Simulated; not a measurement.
# In: relaxing cell and atoms

The task, for In: one run (relaxing cell and atoms).

Computed with an electronic-structure code (DFT r2SCAN, scalar-relativistic, plane waves, PAW, unless a step's input says otherwise).

## 1. Starting point

It takes space group I4/mmm (No. 139, tetragonal). The conventional cell has a = 3.252 Å, b = 3.252 Å, c = 4.950 Å, α = 90.00°, β = 90.00°, γ = 90.00°. In (site symmetry 4/mmm) is surrounded by 12 In at 3.25 to 3.38 Å.

Structure file:

```xyz
1
Lattice="-1.6260 1.6260 2.4750 1.6260 -1.6260 2.4750 1.6260 1.6260 -2.4750" Properties=species:S:1:pos:R:3 pbc="T T T"
In    0.0000    0.0000    0.0000
```

## 2. Relaxing cell and atoms: In, no spin

input.yaml

```yaml
crystal:
  lattice:
    - [-1.626, 1.626, 2.475]
    - [1.626, -1.626, 2.475]
    - [1.626, 1.626, -2.475]
  atoms:
    - { symbol: In, position: [0.0, 0.0, 0.0] }
scf:
  occupations: { method: gaussian, width: 0.1 }
output:
  forces: true
  stress: true
  eigenvalues: true
  write_density: true
  write_potential: true
  elf: true
  volumetric_format: npy
kpoints:
  mp_grid: { grid: [36, 36, 36] }
hamiltonian:
  xc: r2scan
relax:
  f_tol: 0.003
  max_steps: 60
  cell: { stress_tol: 0.02 }
```

On the command line:

```bash
dft run input.yaml --threads 4 --pin off --max-ram 8192MiB --backend cpu --events-out ev --progress --plain --runs-dir out
```

The log of the run:

```text
Warning: RAYON_NUM_THREADS=4 ignored (pool sized by the plan → 4); use --threads N
Engine: dft, x86_64-unknown-linux-gnu
Pseudopotentials: kind: paw
Pseudopotential: In, paw, valence charge 13, recommended cutoff 500 eV (meta_gga), In.paw
Functional definition: r2SCAN
  parameter k0 = 0.174
  parameter k1 = 0.065
  parameter a1 = 4.9479
  exchange = r2scan_x(k0 = k0, k1 = k1, a1 = a1)
  correlation = r2scan_c
Crystal: 1 atoms, lattice volume = 26.174 Å³
Basis set: ecut = 500 eV, 641 PW (Γ), exchange–correlation on 100×100×100 points (64 copies of the dense FFT grid, shifted against one another)
Bands: 11, of which v1, the nominal top of the filled ones, is band 7 counted from 1 (6 counted from 0)
Symmetry: 16 space group operations
Space group: I4/mmm (ITA 139), of the structure as read, at distance tolerance 3.0e-5 Å
k-points: 3349 of 46656
Non-local potential: In, projectors of the file, l = 0: 2, l = 1: 2, l = 2: 2, l = 3: 2
PAW form: soft (Blöchl's): semilocal exchange-correlation on the pseudo side does not see the compensation charge
PAW frozen core: In, regenerated for the run's functional (the file was generated under x = pbe(κ = 0.804, μ = 0.2195149727645171), c = pbe(β = 0.06672455060314922))
PAW one-centre angular grid: In, 590 points (default); XC on 289 of its mesh's 2783 points in the sphere
Initial density: superposition of atomic densities (neutral atoms: chi_scale 0, normalization atom), corrected by the library's trained network
Initial wavefunctions: pseudopotential atomic-orbital guess
Functional: x = r2scan, c = r2scan; τ floored in thin density (d = 2e-4 eV/Å³)
SCF iter   1: F=—  HF=-5611.816304 eV  |F-HF|=—  |Δ(HF+E_count)|=         —  Δρ=7.97e-3  dr2=8.68e-3  dr2_τ=1.28e-3  ethr=1.77e-3  ⟨swp⟩=5.0  Hψ=223903  notcnv=0
preconditioner: auto → none  [metal: Δε(μ)=0.002 eV  Ē_g=20.794 eV  σ=0.100 eV  W_gap=0.01  n_scr=8 (ndim 8)  ℏωp=26.2 eV  f_vac=0.000  D(μ)=0.41/eV (n_scr^D=0)  sad-step TF]
SCF iter   2: F=—  HF=-5611.820262 eV  |F-HF|=—  |Δ(HF+E_count)|=   3.96e-3  Δρ=3.58e-3  dr2=1.76e-3  dr2_τ=7.85e-5  ethr=6.68e-5  ⟨swp⟩=3.0  Hψ=98266  notcnv=0  defer=1499
SCF iter   3: F=—  HF=-5611.820251 eV  |F-HF|=—  |Δ(HF+E_count)|=   1.13e-5  Δρ=4.41e-4  dr2=2.74e-5  dr2_τ=1.11e-6  ethr=1.36e-5  ⟨swp⟩=3.0  Hψ=57007  notcnv=0  defer=1499
SCF iter   4: F=—  HF=-5611.820271 eV  |F-HF|=—  |Δ(HF+E_count)|=   1.99e-5  Δρ=4.51e-5  dr2=4.81e-7  dr2_τ=6.67e-8  ethr=2.11e-7  ⟨swp⟩=2.0  Hψ=40409  notcnv=0  defer=1499
iter 5 did not close the SCF: its close was put off for the readings that it lacked (scf_convergence_deferred on its scf_iter line)
SCF iter   5: F=-5611.820272 eV  HF=-5611.820272 eV  |F-HF|=7.12e-8  |Δ(HF+E_count)|=   7.44e-7  Δρ=1.98e-5  dr2=6.12e-8  dr2_τ=3.70e-9  ethr=3.70e-9  ⟨swp⟩=2.3  Hψ=54678  notcnv=0  defer=1499
SCF iter   6: F=-5611.820272 eV  HF=-5611.820272 eV  |F-HF|=3.07e-9  |Δ(HF+E_count)|=   9.20e-8  Δρ=3.29e-6  dr2=3.35e-9  dr2_τ=4.53e-11  ethr=4.71e-10  ⟨swp⟩=8.8  Hψ=262101  notcnv=0
SCF 1 converged in 6 iterations: F = -5611.820272 eV  dr2 = 3.35e-9
relax step   1: F+E_penalty+E_count = -5611.82027190 eV  Δ(F+E_penalty+E_count) = +0.000e0 eV  max|allowed force component| = 0.000e0 eV/Å  Δτ_max = 0.0000 Å  P = +0.143 GPa  Ω = 26.174 Å³  (6 SCF iters, dr2 threshold 1.00e-7 eV, accepted)
Crystal: 1 atoms, lattice volume = 26.255 Å³
Initial density: handed on by an earlier stage of this run
Initial wavefunctions: those handed on with the density
iter 1 solved again at ethr=1.35e-8 eV; its pass at ethr=3.10e-3 eV (dr2=1.76e-6 eV) is discarded
SCF iter   1: F=—  HF=-5611.820149 eV  |F-HF|=—  |Δ(HF+E_count)|=         —  Δρ=9.08e-5  dr2=2.91e-6  dr2_τ=5.44e-5  ethr=1.35e-8  ⟨swp⟩=3.0  Hψ=323390  notcnv=0
preconditioner: auto → none  [metal: Δε(μ)=0.003 eV  Ē_g=20.663 eV  σ=0.100 eV  W_gap=0.02  n_scr=8 (ndim 8)  ℏωp=26.1 eV  f_vac=0.000  D(μ)=0.40/eV (n_scr^D=0)]
SCF iter   2: F=—  HF=-5611.820337 eV  |F-HF|=—  |Δ(HF+E_count)|=   1.87e-4  Δρ=5.63e-5  dr2=4.43e-7  dr2_τ=1.00e-8  ethr=1.35e-8  ⟨swp⟩=2.3  Hψ=59806  notcnv=0
SCF iter   3: F=—  HF=-5611.820337 eV  |F-HF|=—  |Δ(HF+E_count)|=   3.43e-7  Δρ=3.20e-5  dr2=1.56e-7  dr2_τ=2.24e-9  ethr=7.69e-10  ⟨swp⟩=10.2  Hψ=267799  notcnv=0
SCF iter   4: F=-5611.820337 eV  HF=-5611.820337 eV  |F-HF|=2.19e-9  |Δ(HF+E_count)|=   1.90e-7  Δρ=4.33e-6  dr2=5.12e-9  dr2_τ=1.40e-10  ethr=7.69e-10  ⟨swp⟩=9.4  Hψ=254664  notcnv=0
SCF 2 converged in 4 iterations: F = -5611.820337 eV  dr2 = 5.12e-9
  Residual-converged pass: ⟨swp⟩=1.0  Hψ=50283  notcnv=0  max |occ|·‖R‖ = 7.1e-9 eV (tolerance 1.0e-8 eV)  dr2=5.12e-9  dr2_τ=1.40e-10  dr2_onsite=7.94e-10  max |Δocc| = 2.4e-9
relax step   2: F+E_penalty+E_count = -5611.82033725 eV  Δ(F+E_penalty+E_count) = -6.535e-5 eV  max|allowed force component| = 0.000e0 eV/Å  Δτ_max = 0.0000 Å  P = +0.011 GPa  Ω = 26.255 Å³  energy of the carried Pulay correction = -9.924e-6 eV  (4 SCF iters, dr2 threshold 1.00e-7 eV, accepted)
Crystal: 1 atoms, lattice volume = 26.296 Å³
iter 1 solved again at ethr=5.15e-8 eV; its pass at ethr=3.10e-3 eV (dr2=6.69e-6 eV) is discarded
SCF iter   1: F=—  HF=-5611.820203 eV  |F-HF|=—  |Δ(HF+E_count)|=         —  Δρ=1.69e-4  dr2=1.01e-5  dr2_τ=7.24e-5  ethr=5.15e-8  ⟨swp⟩=3.1  Hψ=321843  notcnv=0
preconditioner: auto → none  [metal: Δε(μ)=0.001 eV  Ē_g=20.655 eV  σ=0.100 eV  W_gap=0.01  n_scr=8 (ndim 8)  ℏωp=26.1 eV  f_vac=0.000  D(μ)=0.40/eV (n_scr^D=0)]
SCF iter   2: F=—  HF=-5611.820399 eV  |F-HF|=—  |Δ(HF+E_count)|=   1.96e-4  Δρ=5.68e-5  dr2=4.67e-7  dr2_τ=2.83e-8  ethr=5.15e-8  ⟨swp⟩=2.0  Hψ=58787  notcnv=0
SCF iter   3: F=—  HF=-5611.820400 eV  |F-HF|=—  |Δ(HF+E_count)|=   6.29e-7  Δρ=3.33e-5  dr2=1.65e-7  dr2_τ=3.66e-9  ethr=2.68e-10  ⟨swp⟩=10.3  Hψ=275668  notcnv=0
SCF iter   4: F=-5611.820400 eV  HF=-5611.820400 eV  |F-HF|=1.67e-9  |Δ(HF+E_count)|=   2.96e-7  Δρ=4.64e-6  dr2=5.17e-9  dr2_τ=9.30e-11  ethr=2.68e-10  ⟨swp⟩=6.4  Hψ=208755  notcnv=0
SCF 3 converged in 4 iterations: F = -5611.820400 eV  dr2 = 5.17e-9
relax step   3: F+E_penalty+E_count = -5611.82039987 eV  Δ(F+E_penalty+E_count) = -6.262e-5 eV  max|allowed force component| = 0.000e0 eV/Å  Δτ_max = 0.0000 Å  P = -0.058 GPa  Ω = 26.296 Å³  energy of the carried Pulay correction = -1.514e-5 eV  (4 SCF iters, dr2 threshold 3.48e-8 eV, accepted)
Crystal: 1 atoms, lattice volume = 26.362 Å³
Basis set: ecut = 500 eV, 657 PW (Γ), exchange–correlation on 100×100×100 points (64 copies of the dense FFT grid, shifted against one another)
iter 1 solved again at ethr=1.90e-6 eV; its pass at ethr=3.10e-3 eV (dr2=2.46e-4 eV) is discarded
SCF iter   1: F=—  HF=-5611.817070 eV  |F-HF|=—  |Δ(HF+E_count)|=         —  Δρ=7.82e-4  dr2=2.23e-4  dr2_τ=1.38e-3  ethr=1.90e-6  ⟨swp⟩=2.4  Hψ=331134  notcnv=0
preconditioner: auto → none  [metal: Δε(μ)=0.001 eV  Ē_g=20.646 eV  σ=0.100 eV  W_gap=0.00  n_scr=8 (ndim 8)  ℏωp=26.1 eV  f_vac=0.000  D(μ)=0.39/eV (n_scr^D=0)]
SCF iter   2: F=—  HF=-5611.820546 eV  |F-HF|=—  |Δ(HF+E_count)|=   3.48e-3  Δρ=2.52e-4  dr2=9.12e-6  dr2_τ=6.25e-7  ethr=1.71e-6  ⟨swp⟩=2.0  Hψ=57623  notcnv=0
SCF iter   3: F=—  HF=-5611.820558 eV  |F-HF|=—  |Δ(HF+E_count)|=   1.18e-5  Δρ=1.49e-4  dr2=3.19e-6  dr2_τ=7.41e-8  ethr=7.01e-8  ⟨swp⟩=2.0  Hψ=41884  notcnv=0
SCF iter   4: F=—  HF=-5611.820564 eV  |F-HF|=—  |Δ(HF+E_count)|=   5.79e-6  Δρ=1.96e-5  dr2=9.30e-8  dr2_τ=1.78e-9  ethr=2.46e-8  ⟨swp⟩=2.2  Hψ=55527  notcnv=0
SCF iter   5: F=—  HF=-5611.820564 eV  |F-HF|=—  |Δ(HF+E_count)|=   3.27e-9  Δρ=9.87e-6  dr2=2.94e-8  dr2_τ=1.39e-10  ethr=2.25e-10  ⟨swp⟩=9.0  Hψ=250814  notcnv=0
SCF iter   6: F=-5611.820564 eV  HF=-5611.820564 eV  |F-HF|=1.72e-9  |Δ(HF+E_count)|=   8.93e-9  Δρ=3.91e-6  dr2=4.97e-9  dr2_τ=2.02e-11  ethr=2.25e-10  ⟨swp⟩=6.6  Hψ=162538  notcnv=0
SCF 4 converged in 6 iterations: F = -5611.820564 eV  dr2 = 4.97e-9
relax step   4: F+E_penalty+E_count = -5611.82056390 eV  Δ(F+E_penalty+E_count) = -1.640e-4 eV  max|allowed force component| = 0.000e0 eV/Å  Δτ_max = 0.0000 Å  P = -0.147 GPa  Ω = 26.362 Å³  energy of the carried Pulay correction = -2.425e-5 eV  (6 SCF iters, dr2 threshold 2.92e-8 eV, accepted)
Crystal: 1 atoms, lattice volume = 26.274 Å³
iter 1 solved again at ethr=2.46e-9 eV; its pass at ethr=3.10e-3 eV (dr2=3.20e-7 eV) is discarded
SCF iter   1: F=—  HF=-5611.820436 eV  |F-HF|=—  |Δ(HF+E_count)|=         —  Δρ=4.96e-5  dr2=8.27e-7  dr2_τ=4.94e-5  ethr=2.46e-9  ⟨swp⟩=3.4  Hψ=330673  notcnv=0
eigensolver tolerance schedule calibrated: the retry pair's looser diagonalisation under-reported the residual by θ = 0.61 (0.10/decade); ethr = c·dr2/N_el runs at the constant in force after the calibration composes with the one it found (an armed cap, an earlier calibration), c = 9.9e-2
preconditioner: auto → none  [metal: Δε(μ)=0.004 eV  Ē_g=20.670 eV  σ=0.100 eV  W_gap=0.02  n_scr=8 (ndim 8)  ℏωp=26.1 eV  f_vac=0.000  D(μ)=0.39/eV (n_scr^D=0)]
SCF iter   2: F=—  HF=-5611.820616 eV  |F-HF|=—  |Δ(HF+E_count)|=   1.80e-4  Δρ=5.71e-5  dr2=4.35e-7  dr2_τ=4.26e-9  ethr=2.46e-9  ⟨swp⟩=2.7  Hψ=62915  notcnv=0
SCF iter   3: F=—  HF=-5611.820617 eV  |F-HF|=—  |Δ(HF+E_count)|=   2.95e-7  Δρ=2.85e-5  dr2=1.21e-7  dr2_τ=1.85e-9  ethr=2.46e-9  ⟨swp⟩=2.0  Hψ=42194  notcnv=0
SCF iter   4: F=-5611.820617 eV  HF=-5611.820617 eV  |F-HF|=4.43e-9  |Δ(HF+E_count)|=   1.20e-7  Δρ=5.42e-6  dr2=3.82e-9  dr2_τ=7.18e-11  ethr=4.20e-10  ⟨swp⟩=9.4  Hψ=250494  notcnv=0
SCF 5 converged in 4 iterations: F = -5611.820617 eV  dr2 = 3.82e-9
  Residual-converged pass: ⟨swp⟩=1.0  Hψ=50264  notcnv=0  max |occ|·‖R‖ = 7.1e-9 eV (tolerance 1.0e-8 eV)  dr2=3.82e-9  dr2_τ=7.18e-11  dr2_onsite=9.89e-10  max |Δocc| = 2.4e-9
relax step   5: F+E_penalty+E_count = -5611.82061689 eV  Δ(F+E_penalty+E_count) = -5.299e-5 eV  max|allowed force component| = 0.000e0 eV/Å  Δτ_max = 0.0000 Å  P = -0.006 GPa  Ω = 26.274 Å³  energy of the carried Pulay correction = -1.353e-5 eV  (4 SCF iters, dr2 threshold 5.53e-8 eV, accepted)
Initial wavefunctions: pseudopotential atomic-orbital guess (no wavefunctions were taken with the density)
iter 1 solved again at ethr=1.40e-8 eV; its pass at ethr=3.10e-3 eV (dr2=1.82e-6 eV) is discarded
SCF iter   1: F=—  HF=-5611.820641 eV  |F-HF|=—  |Δ(HF+E_count)|=         —  Δρ=2.24e-5  dr2=2.03e-8  dr2_τ=1.25e-7  ethr=1.40e-8  ⟨swp⟩=3.0  Hψ=336685  notcnv=0
preconditioner: auto → none  [metal: Δε(μ)=0.003 eV  Ē_g=20.668 eV  σ=0.100 eV  W_gap=0.02  n_scr=8 (ndim 8)  ℏωp=26.1 eV  f_vac=0.000  D(μ)=0.39/eV (n_scr^D=0)]
SCF iter   2: F=—  HF=-5611.820641 eV  |F-HF|=—  |Δ(HF+E_count)|=   2.02e-7  Δρ=1.08e-5  dr2=4.49e-9  dr2_τ=3.29e-9  ethr=1.56e-10  ⟨swp⟩=2.0  Hψ=56278  notcnv=0
SCF iter   3: F=—  HF=-5611.820641 eV  |F-HF|=—  |Δ(HF+E_count)|=   5.26e-8  Δρ=9.68e-7  dr2=7.21e-11  dr2_τ=2.30e-11  ethr=3.46e-11  ⟨swp⟩=2.2  Hψ=56069  notcnv=0
SCF iter   4: F=—  HF=-5611.820641 eV  |F-HF|=—  |Δ(HF+E_count)|=  4.79e-10  Δρ=1.76e-7  dr2=3.07e-12  dr2_τ=9.23e-13  ethr=1.00e-12  ⟨swp⟩=2.0  Hψ=57734  notcnv=0
SCF iter   5: F=-5611.820641 eV  HF=-5611.820641 eV  |F-HF|=0.00e0  |Δ(HF+E_count)|=  2.73e-11  Δρ=4.72e-8  dr2=4.03e-13  dr2_τ=4.93e-14  ethr=1.00e-12  ⟨swp⟩=5.4  Hψ=133188  notcnv=0
SCF 6 converged in 5 iterations: F = -5611.820641 eV  dr2 = 4.03e-13
relax step   6: F+E_penalty+E_count = -5611.82064084 eV  Δ(F+E_penalty+E_count) = -2.396e-5 eV  max|allowed force component| = 0.000e0 eV/Å  Δτ_max = 0.0000 Å  P = -0.005 GPa  Ω = 26.274 Å³  stress off target by 5.91e-3 GPa  SCF on the basis re-selected at this cell (its energy is not comparable with the rows above)  (5 SCF iters)
basis re-selected at this cell: Δ(F+E_penalty+E_count) = -2.396e-5 eV, ΔP = +0.001 GPa vs the last step (what re-selecting the basis moved, of the pressure what is left beyond the Pulay correction that the steps carried, after the strain that the cell walked since its last selection, with what the two solves' SCF thresholds leave and, on support functions, any second-order correction that the steps lacked; it is no measure of the basis error at this ecutwfc). This SCF's stress stands 5.91e-3 GPa from its target on what of the cell is left free (relax.cell.stress_tol is 2.00e-2 GPa) and its largest allowed force component is 0.00e0 eV/Å (relax.f_tol is 3.00e-3 eV/Å): within both
SCF converged after 5 iterations
Free energy (F): -5611.820641 eV
Harris-Foulkes:  -5611.820641 eV  (|F-HF|=0.00e0)
Internal energy: -5611.818708 eV  (E = F + TS)
E sigma→0 (E₀):  -5611.819674 eV
Entropy (-TS):   -0.001933 eV (-1.933 meV/atom)
Fermi energy:    10.156117 eV
--- Per-component energies (eV) ---
  E_band       = -31.654388
  E_kinetic    = 241.233482
  E_local      = -1080.160647  (includes V_loc(G=0)·N_el)
  E_nonlocal   = 366.566295
  E_hartree    = 424.410630
  E_xc         = -201.510337
  E_vxc        = -107.623024  (∫ρ·V_xc dr)
  E_paw        = -4181.484805  (= ΣΔE_a)
  E_vpaw       = -308.140111  (= ΣTr[D̂ρ^β])
  E_aug_tail   = 0.000008  (compensation charges beyond the density's cutoff)
  E_vtau       = 7.648325  (kinetic-family band-sum trace: ∫τ·v_τ [+ j·A + Jᵃ·Aᵃ] dr)
  E_ewald      = -1181.838879
  E_core_change = 0.965546  (= ΣΔE_core)
  E_smearing   = -0.001933  (= −TS)
  E_closure    = -0.000000  (closes the sum)
  Σ components = -5611.820641   (vs F -5611.820641, Δ=0.00e0)
--- Forces (eV/Å), atoms counted from 1 ---
  atom   1  In     0.00000000     0.00000000     0.00000000
  max |Σ_I F_I| component: 4.62e-33 eV/Å
--- Stress (GPa, compression-positive) ---
       -0.005911       0.000000       0.000000
        0.000000      -0.005911      -0.000000
        0.000000       0.000000      -0.003164
  P = ⅓ Tr σ = -0.0050 GPa (-0.050 kbar)
--- Band table (eV; the first three rows and the last of 3349) ---
  k-point 0: bands = ["-5.2242", "-5.0708", "-5.0708", "-5.0292", "-4.8751", "0.1486", "21.2587", "21.2587", "21.5244", "22.3316", "24.6016"]
  k-point 1: bands = ["-5.2204", "-5.0728", "-5.0690", "-5.0280", "-4.8768", "0.1738", "21.0503", "21.1620", "21.3275", "22.1783", "24.8344"]
  k-point 2: bands = ["-5.2090", "-5.0787", "-5.0635", "-5.0245", "-4.8818", "0.2495", "20.5447", "20.8465", "20.8960", "21.8137", "25.4132"]
  k-point 3348: bands = ["-5.3945", "-5.2540", "-4.7824", "-4.7604", "-4.7604", "6.8616", "7.1282", "15.4035", "15.4035", "18.7961", "19.3309"]
--- Relaxed structure (5 steps of the walk, 5 accepted, 1 SCFs on fresh bases) ---
  F+E_penalty+E_count = -5611.82064084 eV   max|allowed force component| = 0.000e0 eV/Å   (the final SCF, on the basis selected at the relaxed cell)
  cell:  # Å, volume = 26.2741 Å³
    - [-1.6135345723303316, 1.6135345723303316, 2.522965894038751]
    - [1.6135345723303316, -1.6135345723303316, 2.522965894038751]
    - [1.6135345723303316, 1.6135345723303316, -2.522965894038751]
  atoms:
    - { symbol: In, position: [0.0, 0.0, 0.0] }
```

It took 2.6 min on 4 threads of Intel Xeon Platinum 8375C at 2.90GHz (Ice Lake), shared host; peak memory 1.7 GiB.

Relaxation path:

```csv
step,energy from step 1 (eV/cell),largest force component (eV/Å),pressure (GPa),volume (Å³)
1,0.0000,0.0000,0.14,26.17
2,-0.0001,0.0000,0.01,26.25
3,-0.0001,0.0000,-0.06,26.30
4,-0.0003,0.0000,-0.15,26.36
5,-0.0003,0.0000,-0.01,26.27
6,-0.0004,0.0000,0.00,26.27
```

Step 1 is the start. Step 6 repeats the geometry before it on a plane-wave basis chosen anew for that cell, so its energy need not be comparable with the rows above.

Lengths and angles in the start's conventional setting:

|  | before | after | change |
| --- | --- | --- | --- |
| a (Å) | 3.252 | 3.227 | -0.8 % |
| b (Å) | 3.252 | 3.227 | -0.8 % |
| c (Å) | 4.950 | 5.046 | +1.9 % |
| volume (Å³/atom) | 26.17 | 26.27 | +0.4 % |
| shortest distance (Å) | 3.252 | 3.227 | -0.8 % |
| space group (0.01 Å) | I4/mmm | I4/mmm | same |

The run keeps the 16 symmetry operations of the start, so it could not have lowered the symmetry.

Axes a, b and c in the maps are those of this run's conventional cell (a, b, c = 3.227, 3.227, 5.046 Å).

Density in a lattice plane of the grid's cell (edges 3.23 and 5.05 Å, at 0.000 of the third edge), which holds In.

Ten even steps from '0' (0.05 e/Å³) to '9' (13.02 e/Å³):
```
7642000000000246
3321000000000123
1100000000000001
0000000000000000
0000000000000000
0000000000000000
0000000000000000
0000000000000000
0000000000000000
0000000000000000
0000000000000000
0000000000000000
0000000000000000
0000000000000000
0000000000000000
0000000000000000
1100000000000001
3321000000000123
7642000000000246
9852100000001258
```
Columns run along the first of these edges and rows up along the second, over one cell in 16 and 20 even steps from the bottom left corner. Atoms in the plane (fractional): In at (0.00, 0.00).

ELF in the same plane.

Ten even steps from ' ' (0.00) to '@' (0.34):
```
    ..++######@@@@@@######++..  
::--++######%%@@@@@@%%######++--
####%%######%%@@@@@@%%######%%##
######**##%%%%%%%%%%%%%%##**####
****##########################**
**********####%%%%%%####********
======++**##%%%%@@%%%%##**++====
------++**##%%@@@@@@%%##**++----
::::--++**%%@@@@@@@@@@%%**++--::
::::--++##%%@@@@@@@@@@%%##++--::
::::--++**%%@@@@@@@@@@%%**++--::
------++**##%%@@@@@@%%##**++----
======++**##%%%%@@%%%%##**++====
**********####%%%%%%####********
****##########################**
######**##%%%%%%%%%%%%%%##**####
####%%######%%@@@@@@%%######%%##
::--++######%%@@@@@@%%######++--
    ..++######@@@@@@######++..  
      ==######@@@@@@######==    
```
Columns run along the first of these edges and rows up along the second, over one cell in 16 and 20 even steps from the bottom left corner. Atoms in the plane (fractional): In at (0.00, 0.00).

Both are smooth fields of the valence electrons: close to the nuclei they are not physical.

## 3. Results

```
step  volume (Å³/atom)  pressure (GPa)  energy (eV)  gap on the mesh (eV)     time
   2             26.27             0.0    -5611.820                  0.00  2.6 min
```

```
                           quantity                                                                      value
relaxed cell, step 2 (conventional)  a = 3.227 Å, b = 3.227 Å, c = 5.046 Å, α = 90.00°, β = 90.00°, γ = 90.00°
```

**Reading.** The values hold for the settings typed; their convergence was not tested in this session.
